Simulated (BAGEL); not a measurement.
# HF/3-21G (density fitting with qzvpp-jkfit) run of CH3F3Si (SiMeF3)

What is the vertical singlet–triplet gap of CH3F3Si (SiMeF3) at HF/3-21G (density fitting with qzvpp-jkfit)? 

The calculation is run with BAGEL 1.2.2.

4 further runs of the same task are left out: 2 that didn't finish, 2 set aside as unsound or not needed.

## (1) The structure to begin with

CH3F3Si: 8 atoms, total charge 0, spin state singlet. As SMILES, `C[Si](F)(F)F`. The shape is that of a GFN2-xTB optimisation.

Bond lengths: Si1–C2 1.870 Å, Si1–F6 1.587 Å, Si1–F7 1.587 Å, Si1–F8 1.587 Å, C2–H3 1.086 Å, C2–H4 1.087 Å, C2–H5 1.087 Å. Some angles: C2–Si1–F6 114.4°, C2–Si1–F7 114.2°, C2–Si1–F8 114.4°, F6–Si1–F7 104.3°, F6–Si1–F8 104.0°, F7–Si1–F8 104.3°, Si1–C2–H3 111.3°, Si1–C2–H4 111.3°, Si1–C2–H5 111.3°, H3–C2–H4 107.6°.

## (2) The energy at HF/3-21G (density fitting with qzvpp-jkfit)

hf.json

```json
{ "bagel": [

{
  "title": "molecule",
  "basis": "3-21g",
  "df_basis": "qzvpp-jkfit",
  "angstrom": true,
  "geometry": [
    { "atom": "Si", "xyz": [   -0.001490,    0.002900,   -0.837970 ] },
    { "atom": "C", "xyz": [    0.001870,   -0.002810,    1.032360 ] },
    { "atom": "H", "xyz": [   -1.008150,    0.052670,    1.428860 ] },
    { "atom": "H", "xyz": [    0.557480,    0.842940,    1.428490 ] },
    { "atom": "H", "xyz": [    0.458820,   -0.908230,    1.423800 ] },
    { "atom": "F", "xyz": [    1.442290,   -0.020010,   -1.496840 ] },
    { "atom": "F", "xyz": [   -0.707120,    1.269360,   -1.483570 ] },
    { "atom": "F", "xyz": [   -0.743700,   -1.236820,   -1.495130 ] }
  ]
},
{
  "title": "hf"
},
{
  "title": "print",
  "file": "orbitals.molden",
  "orbitals": true
}

]}
```

Run with:

```console
$ BAGEL_NUM_THREADS=1 BAGEL hf.json > hf.out
```

Standard output:

```text
* using 1 threads per process

  ===============================================================
  ===============================================================

  *** Geometry ***

  { "atom" : "Si", "xyz" : [     -0.002816,      0.005480,     -1.583534 ] },
  { "atom" : "C", "xyz" : [      0.003534,     -0.005310,      1.950878 ] },
  { "atom" : "H", "xyz" : [     -1.905127,      0.099532,      2.700154 ] },
  { "atom" : "H", "xyz" : [      1.053485,      1.592926,      2.699455 ] },
  { "atom" : "H", "xyz" : [      0.867044,     -1.716306,      2.690592 ] },
  { "atom" : "F", "xyz" : [      2.725533,     -0.037813,     -2.828618 ] },
  { "atom" : "F", "xyz" : [     -1.336263,      2.398743,     -2.803541 ] },
  { "atom" : "F", "xyz" : [     -1.405389,     -2.337251,     -2.825386 ] },

  Number of auxiliary basis functions:      488

  Since a DF basis is specified, we compute 2- and 3-index integrals:
    o Being stored without compression. Storage requirement is 0.012 GB

  Number of basis functions:       55
  Number of electrons      :       50

    * METHOD: MOLECULE                             0.13

  *** RHF ***

  === Nuclear Repulsion ===
   261.9277949919

      * DIIS with orbital gradients will be used.

  === RHF iteration (3-21g) ===
      0       -623.53294200          0.02864536           0.03
      1       -623.68716977          0.01516387           0.03
      2       -623.73367025          0.00097064           0.03
      3       -623.73410500          0.00030479           0.04
      4       -623.73413427          0.00006064           0.03
      5       -623.73413657          0.00001182           0.03
      6       -623.73413667          0.00000225           0.03
      7       -623.73413667          0.00000030           0.03
      8       -623.73413667          0.00000005           0.03
      9       -623.73413667          0.00000002           0.03
     10       -623.73413667          0.00000000           0.03
    * SCF iteration converged.

    * Permanent dipole moment:
           (   -0.002829,     0.001655,    -1.467128) a.u.

    * METHOD: HF                                   0.44

    * METHOD: PRINT                                0.00

  ===============================================================
```

It took 0.9 s on 1 thread of Intel Xeon 6975P-C (Granite Rapids), shared host; peak memory 0.086 GiB.

## (3) The triplet, same level

calc.json

```json
{ "bagel": [

{
  "title": "molecule",
  "basis": "3-21g",
  "df_basis": "qzvpp-jkfit",
  "angstrom": "true",
  "geometry": [
    { "atom": "Si", "xyz": [   -0.001490,    0.002900,   -0.837970 ] },
    { "atom": "C", "xyz": [    0.001870,   -0.002810,    1.032360 ] },
    { "atom": "H", "xyz": [   -1.008150,    0.052670,    1.428860 ] },
    { "atom": "H", "xyz": [    0.557480,    0.842940,    1.428490 ] },
    { "atom": "H", "xyz": [    0.458820,   -0.908230,    1.423800 ] },
    { "atom": "F", "xyz": [    1.442290,   -0.020010,   -1.496840 ] },
    { "atom": "F", "xyz": [   -0.707120,    1.269360,   -1.483570 ] },
    { "atom": "F", "xyz": [   -0.743700,   -1.236820,   -1.495130 ] }
  ]
},
{ "title": "uhf", "nopen": 2 },
{ "title": "print", "file": "orbitals.molden", "orbitals": "true" }

]}
```

Run with:

```console
$ BAGEL_NUM_THREADS=1 BAGEL calc.json > calc.out
```

Standard output:

```text
* using 1 threads per process

  ===============================================================
  ===============================================================

  *** Geometry ***

  { "atom" : "Si", "xyz" : [     -0.002816,      0.005480,     -1.583534 ] },
  { "atom" : "C", "xyz" : [      0.003534,     -0.005310,      1.950878 ] },
  { "atom" : "H", "xyz" : [     -1.905127,      0.099532,      2.700154 ] },
  { "atom" : "H", "xyz" : [      1.053485,      1.592926,      2.699455 ] },
  { "atom" : "H", "xyz" : [      0.867044,     -1.716306,      2.690592 ] },
  { "atom" : "F", "xyz" : [      2.725533,     -0.037813,     -2.828618 ] },
  { "atom" : "F", "xyz" : [     -1.336263,      2.398743,     -2.803541 ] },
  { "atom" : "F", "xyz" : [     -1.405389,     -2.337251,     -2.825386 ] },

  Number of auxiliary basis functions:      488

  Since a DF basis is specified, we compute 2- and 3-index integrals:
    o Being stored without compression. Storage requirement is 0.012 GB

  Number of basis functions:       55
  Number of electrons      :       50

    * METHOD: MOLECULE                             0.13

  *** Open-shell HF ***

  === Nuclear Repulsion ===
   261.9277949919

      * DIIS with orbital gradients will be used.

  === UHF iteration (3-21g) ===
      0       -623.09761380          0.05680416           0.08
      1       -623.26068748          0.03558029           0.08
      2       -623.30935819          0.02039353           0.06
      3       -623.33277701          0.00159772           0.06
      4       -623.33443670          0.00058584           0.06
      5       -623.33481393          0.00026291           0.07
      6       -623.33490136          0.00010704           0.06
      7       -623.33492791          0.00006883           0.06
      8       -623.33493952          0.00002184           0.06
      9       -623.33494007          0.00001142           0.07
     10       -623.33494022          0.00000553           0.07
     11       -623.33494027          0.00000303           0.07
     12       -623.33494028          0.00000157           0.06
     13       -623.33494029          0.00000111           0.06
     14       -623.33494029          0.00000092           0.06
     15       -623.33494029          0.00000066           0.06
     16       -623.33494029          0.00000039           0.06
     17       -623.33494030          0.00000014           0.06
     18       -623.33494030          0.00000006           0.06
     19       -623.33494030          0.00000003           0.07
     20       -623.33494030          0.00000001           0.06
     21       -623.33494030          0.00000001           0.06
    * SCF iteration converged.

    * S^2 (UHF) is 2.0105

    * Permanent dipole moment:
           (    0.001804,     0.004841,    -2.068286) a.u.

    * METHOD: UHF                                  1.51

    * METHOD: PRINT                                0.00

  ===============================================================
```

It took 2 s on 1 thread of Intel Xeon 6975P-C (Granite Rapids), shared host; peak memory 0.085 GiB.

## (4) Outcome

Level: HF/3-21G (density fitting with qzvpp-jkfit).

| quantity | value |
| --- | --- |
| singlet: total energy | -623.73414 Eh |
| singlet: dipole moment | 3.73 D |
| singlet: HOMO energy | -14.39 eV |
| singlet: LUMO energy | 5.49 eV |
| singlet: HOMO–LUMO gap | 19.88 eV |
| triplet: total energy | -623.33494 Eh |
| triplet: dipole moment | 5.26 D |
| triplet: ⟨S²⟩ | 2.010 |
| vertical energy of the triplet above the singlet | 10.863 eV |

**Reading.** At this shape the triplet lies 10.86 eV (250 kcal/mol) above the singlet.
